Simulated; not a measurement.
**MoWSe4: a closer look at a trial structure**

This session takes a relaxed cell of MoWSe4 and sets out to compute bands, density of states and charges, tighten the relaxation and compute its phonons.

Method: DFT PBE, scalar-relativistic, plane waves, PAW.

1 further run of the same task is left out (set aside as unsound or not needed). Runs told in other sessions of the task aren't counted.

## Step 1: The structure to begin with

Symmetry: Pmm2, No. 25, orthorhombic system. Conventional cell: a = 3.321 Å, b = 8.155 Å, c = 5.754 Å, α = 90.00°, β = 90.00°, γ = 90.00°. Mo (site symmetry mm2) has 6 Se at 2.54 to 2.55 Å in its first shell of neighbours. Around W (site symmetry mm2) lie 6 Se at 2.54 to 2.55 Å. Se (site symmetry m) is surrounded by 1 W at 2.54 Å and 2 Mo at 2.54 Å. Around Se (site symmetry m) lie 2 W at 2.55 Å and 1 Mo at 2.55 Å.

As a file:

```
CELL_PARAMETERS angstrom
3.32127 0.00000 0.00000
0.00000 8.15503 0.00000
0.00000 0.00000 5.75391
ATOMIC_POSITIONS crystal
Mo 0.50000 0.00000 0.50090
W 0.00000 0.00000 0.99901
Se 0.00000 0.20519 0.66660
Se 0.50000 0.20504 0.16678
Se 0.00000 0.79482 0.66660
Se 0.50000 0.79496 0.16678
```

The cell was relaxed beforehand at this level, from a generated guess; it is a trial structure. At a tolerance of 0.02 Å it has space group Pmm2 (No. 25); it has 25.97 Å³/atom, an uncorrected energy of -0.62 eV/atom over the elements.

## Step 2: Bands, states and charges

input.yaml reads:

```yaml
crystal:
  lattice:
    - [3.321267, 0.0, 0.0]
    - [0.0, 8.155026, 0.0]
    - [0.0, 0.0, 5.753913]
  atoms:
    - { symbol: Mo, position: [0.5, 0.0, 0.500901] }
    - { symbol: W, position: [0.0, 0.0, 0.999011] }
    - { symbol: Se, position: [0.0, 0.205185, 0.666599] }
    - { symbol: Se, position: [0.5, 0.205037, 0.166778] }
    - { symbol: Se, position: [0.0, 0.794815, 0.666599] }
    - { symbol: Se, position: [0.5, 0.794963, 0.166778] }
basis:
  ecutwfc: 420
kpoints:
  mp_grid: { grid: [8, 4, 6] }
  band_path:
    path:
      - [[0.0, 0.0, 0.0], [0.5, 0.0, 0.0], [0.5, 0.5, 0.0], [0.0, 0.5, 0.0], [0.0, 0.0, 0.0], [0.0, 0.0, 0.5], [0.5, 0.0, 0.5], [0.5, 0.5, 0.5], [0.0, 0.5, 0.5], [0.0, 0.0, 0.5]]
      - [[0.5, 0.0, 0.0], [0.5, 0.0, 0.5]]
      - [[0.0, 0.5, 0.0], [0.0, 0.5, 0.5]]
      - [[0.5, 0.5, 0.0], [0.5, 0.5, 0.5]]
    npoints: 14
hamiltonian:
  xc: pbe
scf:
  occupations: { method: gaussian, width: 0.02 }
  n_extra_bands: 15
output:
  forces: true
  stress: true
  eigenvalues: true
  populations: true
  dos: { projected: true, de: 0.02, nscf_kmesh: { grid: [12, 6, 9] } }
  bader: true
  write_density: true
  write_potential: true
  elf: true
  volumetric_format: npy
```

The run is started by

```sh
dft run input.yaml --threads 4 --pin off --max-ram 8192MiB --backend cpu --events-out ev --progress --plain --runs-dir out
```

The program printed:

```text
Warning: RAYON_NUM_THREADS=4 ignored (pool sized by the plan → 4); use --threads N
scf.n_extra_bands = 15 over 46 filled bands (N_el = 92.0): the run solves 61 bands
Engine: dft, x86_64-unknown-linux-gnu
Pseudopotentials: kind: paw
Pseudopotential: Mo, paw, valence charge 14, recommended cutoff 420 eV (normal), Mo.paw
Pseudopotential: W, paw, valence charge 14, recommended cutoff 420 eV (normal), W.paw
Pseudopotential: Se, paw, valence charge 16, recommended cutoff 420 eV (normal), Se.paw
Functional definition: PBE
  parameter kappa = 0.804
  parameter beta = 0.06672455060314922
  exchange = pbe_x(kappa = kappa, mu = beta*pi^2/3)
  correlation = pbe_c(beta = beta)
Crystal: 6 atoms, lattice volume = 155.845 Å³
Basis set: ecut = 420 eV, 3071 PW (Γ), exchange–correlation on 48×120×80 points (8 copies of the dense FFT grid, shifted against one another)
Bands: 61, of which v1, the nominal top of the filled ones, is band 46 counted from 1 (45 counted from 0)
Symmetry: 4 space group operations
Space group: Pmm2 (ITA 25), of the structure as read, at distance tolerance 5.4e-5 Å
k-points: 60 of 192 (time reversal used)
Non-local potential: Mo, projectors of the file, l = 0: 3, l = 1: 2, l = 2: 2, l = 3: 1
Non-local potential: W, projectors of the file, l = 0: 3, l = 1: 2, l = 2: 2, l = 3: 1
Non-local potential: Se, projectors of the file, l = 0: 2, l = 1: 2, l = 2: 3, l = 3: 1
PAW form: soft (Blöchl's): semilocal exchange-correlation on the pseudo side does not see the compensation charge
PAW one-centre angular grid: Mo, 590 points (default); XC on 64 Gauss nodes
PAW one-centre angular grid: W, 590 points (default); XC on 64 Gauss nodes
PAW one-centre angular grid: Se, 590 points (default); XC on 64 Gauss nodes
Initial density: superposition of atomic densities (neutral atoms: chi_scale 0, normalization atom), corrected by the library's trained network
Initial wavefunctions: pseudopotential atomic-orbital guess
Functional: x = pbe(κ = 0.804, μ = 0.2195149727645171), c = pbe(β = 0.06672455060314922)
SCF iter   1: F=—  HF=-37220.896198 eV  |F-HF|=—  |Δ(HF+E_count)|=         —  Δρ=4.75e-3  dr2=3.00e-2  ethr=1.77e-3  ⟨swp⟩=6.6  Hψ=13986  notcnv=0  defer=76
preconditioner: auto → Resta (q_TF=auto, 2.499 Å⁻¹)  ε∞=4.1  [insulator: Δε(μ)=1.535 eV  Ē_g=10.100 eV  σ=0.020 eV  W_gap=1.00  n_scr=44 (ndim 8)  ℏωp=17.8 eV  f_vac=0.255  D(μ)=0.00/eV (n_scr^D=0)  ε∞_Penn≈4.1]
SCF iter   2: F=—  HF=-37220.903291 eV  |F-HF|=—  |Δ(HF+E_count)|=   7.09e-3  Δρ=3.20e-3  dr2=2.30e-2  ethr=3.26e-5  ⟨swp⟩=2.3  Hψ=5858  notcnv=0  defer=423
SCF iter   3: F=—  HF=-37220.902950 eV  |F-HF|=—  |Δ(HF+E_count)|=   3.41e-4  Δρ=2.03e-3  dr2=4.49e-3  ethr=2.50e-5  ⟨swp⟩=2.0  Hψ=3972  notcnv=0  defer=423
SCF iter   4: F=—  HF=-37220.904827 eV  |F-HF|=—  |Δ(HF+E_count)|=   1.88e-3  Δρ=7.75e-4  dr2=1.26e-3  ethr=4.88e-6  ⟨swp⟩=2.0  Hψ=4428  notcnv=0  defer=423
SCF iter   5: F=—  HF=-37220.905050 eV  |F-HF|=—  |Δ(HF+E_count)|=   2.23e-4  Δρ=1.53e-4  dr2=6.31e-5  ethr=1.37e-6  ⟨swp⟩=2.0  Hψ=4085  notcnv=0  defer=423
SCF iter   6: F=—  HF=-37220.905088 eV  |F-HF|=—  |Δ(HF+E_count)|=   3.76e-5  Δρ=5.56e-5  dr2=1.79e-5  ethr=6.85e-8  ⟨swp⟩=2.0  Hψ=4253  notcnv=0  defer=423
SCF iter   7: F=—  HF=-37220.905090 eV  |F-HF|=—  |Δ(HF+E_count)|=   2.02e-6  Δρ=2.43e-5  dr2=3.28e-6  ethr=1.94e-8  ⟨swp⟩=2.0  Hψ=5719  notcnv=0  defer=423
SCF iter   8: F=—  HF=-37220.905091 eV  |F-HF|=—  |Δ(HF+E_count)|=   1.34e-6  Δρ=1.07e-5  dr2=2.59e-7  ethr=3.57e-9  ⟨swp⟩=2.0  Hψ=4085  notcnv=0  defer=423
SCF iter   9: F=-37220.905091 eV  HF=-37220.905091 eV  |F-HF|=9.42e-8  |Δ(HF+E_count)|=   3.43e-7  Δρ=3.89e-6  dr2=3.25e-8  ethr=1.09e-10  ⟨swp⟩=17.6  Hψ=30236  notcnv=0
SCF 1 converged in 9 iterations: F = -37220.905091 eV  dr2 = 3.25e-8
NSCF: frozen V_eff on 172 k-points
NSCF: frozen V_eff on 140 k-points
SCF converged after 9 iterations
Free energy (F): -37220.905091 eV
Harris-Foulkes:  -37220.905091 eV  (|F-HF|=9.42e-8)
Internal energy: -37220.905091 eV  (E = F + TS)
E sigma→0 (E₀):  -37220.905091 eV
Fermi energy:    9.187549 eV
--- Per-component energies (eV) ---
  E_band       = -2009.491391
  E_kinetic    = 1365.582551
  E_local      = -17624.595040  (includes V_loc(G=0)·N_el)
  E_nonlocal   = -2237.803937
  E_hartree    = 8371.599845
  E_xc         = -867.781987
  E_vxc        = -861.245994  (∫ρ·V_xc dr)
  E_paw        = -19409.763088  (= ΣΔE_a)
  E_vpaw       = 605.365637  (= ΣTr[D̂ρ^β])
  E_aug_tail   = -0.002363  (compensation charges beyond the density's cutoff)
  E_ewald      = -6818.141072
  E_smearing   = -0.000000  (= −TS)
  E_closure    = 0.000000  (closes the sum)
  Σ components = -37220.905091   (vs F -37220.905091, Δ=0.00e0)
--- Forces (eV/Å), atoms counted from 1 ---
  atom   1  Mo     0.00000000    -0.00000000    -0.00064385
  atom   2  W      0.00000000    -0.00000000    -0.00219654
  atom   3  Se     0.00000000     0.00106478     0.00047558
  atom   4  Se     0.00000000     0.00103472     0.00094319
  atom   5  Se     0.00000000    -0.00106478     0.00047558
  atom   6  Se     0.00000000    -0.00103472     0.00094319
  max |Σ_I F_I| component: 2.86e-6 eV/Å
--- Stress (GPa, compression-positive) ---
        0.000450      -0.000000      -0.000000
       -0.000000       0.005943      -0.000000
       -0.000000      -0.000000      -0.011928
  P = ⅓ Tr σ = -0.0018 GPa (-0.018 kbar)
--- Band table (eV; the first three rows and the last of 60) ---
  k-point 0: bands = ["-65.4987", "-52.3941", "-38.9852", "-38.9849", "-38.9835", "-38.9831", "-38.9688", "-38.9686", "-38.9665", "-38.9663", "-38.9513", "-38.9512", "-38.9478", "-38.9464", "-38.9340", "-38.9338", "-38.9328", "-38.9318", "-38.9300", "-38.9297", "-38.9157", "-38.9136", "-29.7706", "-29.7407", "-29.6769", "-26.5185", "-26.4918", "-26.4168", "-5.9640", "-4.8320", "-4.1424", "-3.9193", "2.3948", "2.8098", "3.6227", "4.4710", "5.6165", "6.2341", "6.2346", "6.5414", "6.7224", "7.2717", "7.2737", "7.6003", "7.6503", "8.0479", "10.5246", "10.9178", "11.2958", "11.3062", "11.5246", "11.5649", "12.2439", "12.6721", "12.7205", "13.3977", "14.9123", "15.2874", "15.9161", "16.7660", "17.1473"]
  k-point 1: bands = ["-65.4987", "-52.3941", "-38.9852", "-38.9849", "-38.9835", "-38.9831", "-38.9688", "-38.9686", "-38.9666", "-38.9663", "-38.9513", "-38.9512", "-38.9478", "-38.9464", "-38.9340", "-38.9338", "-38.9328", "-38.9318", "-38.9300", "-38.9297", "-38.9158", "-38.9136", "-29.7699", "-29.7406", "-29.6769", "-26.5186", "-26.4931", "-26.4169", "-5.8691", "-4.7820", "-4.3024", "-3.9951", "2.5900", "2.9689", "3.8222", "4.4473", "5.6981", "5.9601", "6.3296", "6.3642", "6.5983", "7.1118", "7.4482", "7.4615", "7.5697", "8.0349", "10.5029", "10.7162", "11.0481", "11.0696", "11.4306", "11.4595", "12.1195", "12.6382", "13.2380", "13.8988", "15.0366", "15.2763", "15.9930", "17.3524", "17.4312"]
  k-point 2: bands = ["-65.4987", "-52.3942", "-38.9852", "-38.9849", "-38.9834", "-38.9830", "-38.9688", "-38.9686", "-38.9667", "-38.9664", "-38.9513", "-38.9512", "-38.9478", "-38.9464", "-38.9340", "-38.9338", "-38.9328", "-38.9318", "-38.9300", "-38.9298", "-38.9158", "-38.9136", "-29.7684", "-29.7406", "-29.6768", "-26.5187", "-26.4957", "-26.4170", "-5.6001", "-4.6936", "-4.6395", "-4.1877", "3.0248", "3.4184", "4.3181", "4.3560", "5.2973", "5.7616", "5.9346", "6.5939", "6.7295", "6.7679", "7.3255", "7.3599", "7.4151", "7.9137", "10.3272", "10.4825", "10.5158", "10.8901", "11.1299", "11.7701", "11.7896", "12.5329", "13.9054", "14.6198", "15.0959", "16.1362", "16.3768", "17.6267", "17.7496"]
  k-point 59: bands = ["-65.4943", "-52.3837", "-38.9846", "-38.9839", "-38.9825", "-38.9824", "-38.9675", "-38.9671", "-38.9655", "-38.9655", "-38.9517", "-38.9509", "-38.9482", "-38.9480", "-38.9342", "-38.9339", "-38.9328", "-38.9305", "-38.9304", "-38.9295", "-38.9150", "-38.9128", "-29.8223", "-29.7533", "-29.7189", "-26.5808", "-26.4922", "-26.4755", "-4.1510", "-4.1272", "-3.9521", "-3.9023", "2.3642", "2.7389", "3.5707", "3.6192", "4.5149", "4.5549", "5.5893", "5.6354", "6.3880", "6.4156", "7.5830", "7.6225", "7.6977", "7.7555", "10.3765", "10.6342", "10.8931", "11.1736", "11.8369", "11.9338", "12.5397", "12.7943", "13.0837", "14.1542", "15.3494", "15.4666", "16.2168", "16.3020", "16.3911"]
--- Löwdin populations: 6 sites ---
  site symbol       q [e]
     0     Mo     13.7806
     1      W     13.5574
     2     Se     16.0636
     3     Se     16.0794
     4     Se     16.0636
     5     Se     16.0794
  spilling = 0.004089 (of n_electrons = 92.000000)
--- Bader charges: 6 sites ---
  site symbol  charge [e]  shift [e]
     0     Mo      0.9769     0.0010
     1      W      1.1036     0.0022
     2     Se     -0.5112     0.0007
     3     Se     -0.5290     0.0009
     4     Se     -0.5112     0.0007
     5     Se     -0.5290     0.0009
  estimated error of the sums over rays = 9.0e-4 e
```

Wall time 43 s (4 threads of Intel Xeon 6975P-C (Granite Rapids), shared host); peak memory 1.3 GiB.

Per atom:

| atom | Löwdin electrons | Bader charge (e) | Bader volume (Å³) |
| --- | --- | --- | --- |
| Mo1 | 13.78 | +0.98 | 14.2 |
| W2 | 13.56 | +1.10 | 14.8 |
| Se3 | 16.06 | -0.51 | 27.6 |
| Se4 | 16.08 | -0.53 | 27.5 |
| Se5 | 16.06 | -0.51 | 27.6 |
| Se6 | 16.08 | -0.53 | 27.5 |

The Löwdin counts miss 0.38 of the 92 electrons, which the atomic orbitals do not span, so they are no charges.

From bands.tsv, the levels nearest the gap at the path's corners, in eV from the valence-band top:

```tsv
point	band 43	band 44	band 45	band 46	band 47	band 48	band 49	band 50
Γ	-1.20	-0.87	-0.82	-0.42	2.05	2.45	2.83	2.84
X	-1.75	-1.69	-0.49	-0.45	1.78	1.94	2.31	2.64
S	-1.86	-1.79	-0.48	-0.43	1.88	2.09	2.40	2.50
Y	-1.20	-0.81	-0.80	-0.15	2.06	2.51	2.81	2.83
Γ	-1.20	-0.87	-0.82	-0.42	2.05	2.45	2.83	2.84
Z	-1.44	-1.33	-0.90	-0.85	1.65	1.83	2.12	2.46
U	-0.94	-0.88	-0.80	-0.77	1.90	2.16	2.36	2.66
R	-0.89	-0.85	-0.77	-0.71	1.91	2.16	2.42	2.70
T	-1.52	-1.49	-0.84	-0.80	1.92	2.13	2.16	2.30
Z	-1.44	-1.33	-0.90	-0.85	1.65	1.83	2.12	2.46
X	-1.75	-1.69	-0.49	-0.45	1.78	1.94	2.31	2.64
U	-0.94	-0.88	-0.80	-0.77	1.90	2.16	2.36	2.66
Y	-1.20	-0.81	-0.80	-0.15	2.06	2.51	2.81	2.83
T	-1.52	-1.49	-0.84	-0.80	1.92	2.13	2.16	2.30
S	-1.86	-1.79	-0.48	-0.43	1.88	2.09	2.40	2.50
R	-0.89	-0.85	-0.77	-0.71	1.91	2.16	2.42	2.70
```

Highest filled and lowest empty level along the path:

```
distance (1/Å)  highest filled (eV)  lowest empty (eV)
          0.00                -0.42               2.05
          0.27                -0.36               1.96
          0.54                -0.06               1.49
          0.81                -0.22               1.63
          1.00                -0.45               1.79
          1.11                -0.44               1.82
          1.22                -0.44               1.86
          1.33                -0.43               1.88
          1.60                -0.01               1.49
          1.87                -0.20               1.77
          2.14                -0.17               2.07
          2.33                -0.16               2.06
          2.44                -0.24               2.06
          2.55                -0.36               2.05
          2.66                -0.42               2.05
          2.82                -0.43               2.04
          2.97                -0.50               1.97
          3.13                -0.72               1.69
          3.34                -0.82               1.62
          3.61                -0.75               1.45
          3.88                -0.69               1.77
          4.15                -0.77               1.90
          4.26                -0.76               1.90
          4.37                -0.73               1.90
          4.48                -0.72               1.91
          4.67                -0.63               1.91
          4.94                -0.72               1.73
          5.21                -0.74               1.67
          5.49                -0.80               1.92
          5.60                -0.80               1.86
          5.71                -0.83               1.74
          5.82                -0.85               1.66
          5.91                -0.45               1.79
          6.07                -0.44               1.86
          6.22                -0.48               1.92
          6.38                -0.70               1.90
          6.49                -0.16               2.05
          6.65                -0.24               2.03
          6.81                -0.47               2.04
          6.96                -0.80               1.92
          7.08                -0.42               1.90
          7.24                -0.41               1.94
          7.39                -0.52               1.92
```

Counts of states by energy window (eV from the valence-band top), total and by projection:

```csv
from,to,total,Mo 4d,W 5d,Se 4p
-6,-5,3.10,0.36,0.37,1.95
-5,-4,4.34,0.55,0.61,2.84
-4,-3,5.45,0.75,0.80,3.48
-3,-2,4.76,0.97,0.87,2.77
-2,-1,6.13,0.90,0.78,4.20
-1,0,4.16,1.45,1.22,1.33
0,1,0.00,0.00,0.00,0.00
1,2,2.78,1.19,0.62,0.82
2,3,7.49,2.13,2.40,2.46
3,4,3.71,0.96,0.81,1.65
4,5,2.26,0.17,0.80,0.93
5,6,1.60,0.03,0.04,0.20
6,7,2.96,0.04,0.05,0.23
```

Below -6 eV lie 64 or so more states.

Density in a lattice plane of the grid's cell (edges 8.16 and 5.75 Å, at 0.000 of the third edge), which holds W and Se.

Ten even steps from '0' (0.00 e/Å³) to '9' (33.24 e/Å³):
```
110000000000000000000001
000000000000000000000000
000000000000000000000000
000036200000000000263000
000049300000000000394000
000001000000000000010000
000000000000000000000000
000000000000000000000000
000000000000000000000000
000000000000000000000000
000000000000000000000000
000000000000000000000000
110000000000000000000001
110000000000000000000001
```
Columns run along the first of these edges and rows up along the second, over one cell in 24 and 14 even steps from the bottom left corner. Atoms in the plane (fractional): W at (0.00, 1.00), Se at (0.21, 0.67), Se at (0.79, 0.67).

ELF in the same plane.

Values, 8 rows by 12 columns:
```
0.59 0.34 0.64 0.59 0.38 0.08 0.00 0.08 0.38 0.59 0.64 0.34
0.18 0.63 0.63 0.74 0.87 0.54 0.01 0.54 0.87 0.74 0.63 0.63
0.18 0.60 0.37 0.59 0.89 0.62 0.01 0.62 0.89 0.59 0.37 0.60
0.30 0.50 0.68 0.74 0.68 0.23 0.00 0.23 0.68 0.74 0.68 0.50
0.43 0.20 0.10 0.06 0.03 0.01 0.00 0.01 0.03 0.06 0.10 0.20
0.31 0.18 0.12 0.07 0.03 0.01 0.00 0.01 0.03 0.07 0.12 0.18
0.65 0.24 0.23 0.12 0.03 0.01 0.00 0.01 0.03 0.12 0.23 0.24
0.00 0.66 0.22 0.10 0.02 0.00 0.00 0.00 0.02 0.10 0.22 0.66
```
Columns run along the first of these edges and rows up along the second, over one cell in 12 and 8 even steps from the bottom left corner. Atoms in the plane (fractional): W at (0.00, 1.00), Se at (0.21, 0.67), Se at (0.79, 0.67).

Both are smooth fields of the valence electrons: close to the nuclei they are not physical.

Maxima of ELF outside the ion cores: 0.90 beside Se, off the lines to its neighbours, 0.9 Å from Se; 0.79 on the Se–W line, 0.9 Å from Se; 0.79 on the Se–Mo line, 0.9 Å from Se.

## Step 3: Relaxing to 0.001 eV/Å, on the response runs' mesh and smearing

input.yaml reads:

```yaml
crystal:
  lattice:
    - [3.321267, 0.0, 0.0]
    - [0.0, 8.155026, 0.0]
    - [0.0, 0.0, 5.753913]
  atoms:
    - { symbol: Mo, position: [0.5, 0.0, 0.500901] }
    - { symbol: W, position: [0.0, 0.0, 0.999011] }
    - { symbol: Se, position: [0.0, 0.205185, 0.666599] }
    - { symbol: Se, position: [0.5, 0.205037, 0.166778] }
    - { symbol: Se, position: [0.0, 0.794815, 0.666599] }
    - { symbol: Se, position: [0.5, 0.794963, 0.166778] }
basis:
  ecutwfc: 420
kpoints:
  mp_grid: { grid: [8, 4, 6] }
hamiltonian:
  xc: pbe
scf:
  occupations: { method: fixed }
output:
  forces: true
  stress: true
  eigenvalues: true
relax:
  adjacent_minimum: "off"
  f_tol: 0.001
  max_steps: 60
  cell: { stress_tol: 0.01 }
```

The run is started by

```sh
dft run input.yaml --threads 4 --pin off --max-ram 8192MiB --backend cpu --events-out ev --progress --plain --runs-dir out
```

The program printed (excerpt; [...] marks lines left out):

```text
Warning: RAYON_NUM_THREADS=4 ignored (pool sized by the plan → 4); use --threads N
[...]
Pseudopotentials: kind: paw
Pseudopotential: Mo, paw, valence charge 14, recommended cutoff 420 eV (normal), Mo.paw
Pseudopotential: W, paw, valence charge 14, recommended cutoff 420 eV (normal), W.paw
Pseudopotential: Se, paw, valence charge 16, recommended cutoff 420 eV (normal), Se.paw
Functional definition: PBE
[...]
Crystal: 6 atoms, lattice volume = 155.845 Å³
Basis set: ecut = 420 eV, 3071 PW (Γ), exchange–correlation on 48×120×80 points (8 copies of the dense FFT grid, shifted against one another)
Bands: 56, of which v1, the nominal top of the filled ones, is band 46 counted from 1 (45 counted from 0)
Symmetry: 4 space group operations
Space group: Pmm2 (ITA 25), of the structure as read, at distance tolerance 5.4e-5 Å
k-points: 60 of 192 (time reversal used)
[...]
  P = ⅓ Tr σ = -0.0007 GPa (-0.007 kbar)
--- Band table (eV; the first three rows and the last of 60) ---
[...]
--- Relaxed structure (3 steps of the walk, 2 accepted, 1 SCFs on fresh bases) ---
  F+E_penalty+E_count = -37220.90509154 eV   max|allowed force component| = 2.833e-4 eV/Å   (the final SCF, on the basis selected at the relaxed cell)
  cell:  # Å, volume = 155.8189 Å³
    - [3.3212529787858416, 1.25923260453393e-20, 1.807783567266591e-20]
    - [3.091914811432479e-20, 8.154469010144295, 9.485314157808463e-34]
    - [3.131885924522663e-20, 6.692519734664018e-34, 5.753373100573557]
  atoms:
    - { symbol: Mo, position: [0.5, 2.6709753154700094e-37, 0.5009066384799246] }
    - { symbol: W, position: [1.2803889096508778e-21, -3.6900747319568173e-37, 0.9989976861956994] }
    - { symbol: Se, position: [-4.3201253110581214e-21, 0.20521867818207523, 0.6665961896267627] }
    - { symbol: Se, position: [0.5, 0.20506226077997441, 0.1667846480354255] }
    - { symbol: Se, position: [4.860672647318755e-21, 0.7947813218179248, 0.6665961896267627] }
    - { symbol: Se, position: [0.5, 0.7949377392200255, 0.1667846480354255] }
```

It took 29 s on 4 threads of Intel Xeon 6975P-C (Granite Rapids), shared host; peak memory 0.79 GiB.

The steps of the relaxation:

| step | E - E(step 1) (eV/cell) | largest force component (eV/Å) | pressure (GPa) | volume (Å³) |
| --- | --- | --- | --- | --- |
| 1 | 0.0000 | 0.0022 | 0.00 | 155.84 |
| 2 | 0.0000 | 0.0029 | 0.00 | 155.78 |
| 3 | 0.0000 | 0.0003 | 0.00 | 155.82 |
| 4 | 0.0000 | 0.0003 | 0.00 | 155.82 |

Step 1 is the start. Step 4 repeats the geometry before it on a plane-wave basis chosen anew for that cell, so its energy need not be comparable with the rows above. Step 2 was tried and not accepted.

|  | before | after | change |
| --- | --- | --- | --- |
| a (Å) | 3.321 | 3.321 | 0.0 % |
| b (Å) | 8.155 | 8.154 | 0.0 % |
| c (Å) | 5.754 | 5.753 | 0.0 % |
| volume (Å³/atom) | 25.97 | 25.97 | 0.0 % |
| shortest distance (Å) | 2.541 | 2.541 | 0.0 % |
| space group (0.01 Å) | Pmm2 | Pmm2 | same |

The run keeps the 4 symmetry operations of the start, so it could not have lowered the symmetry.

[end of part 1 of 2]
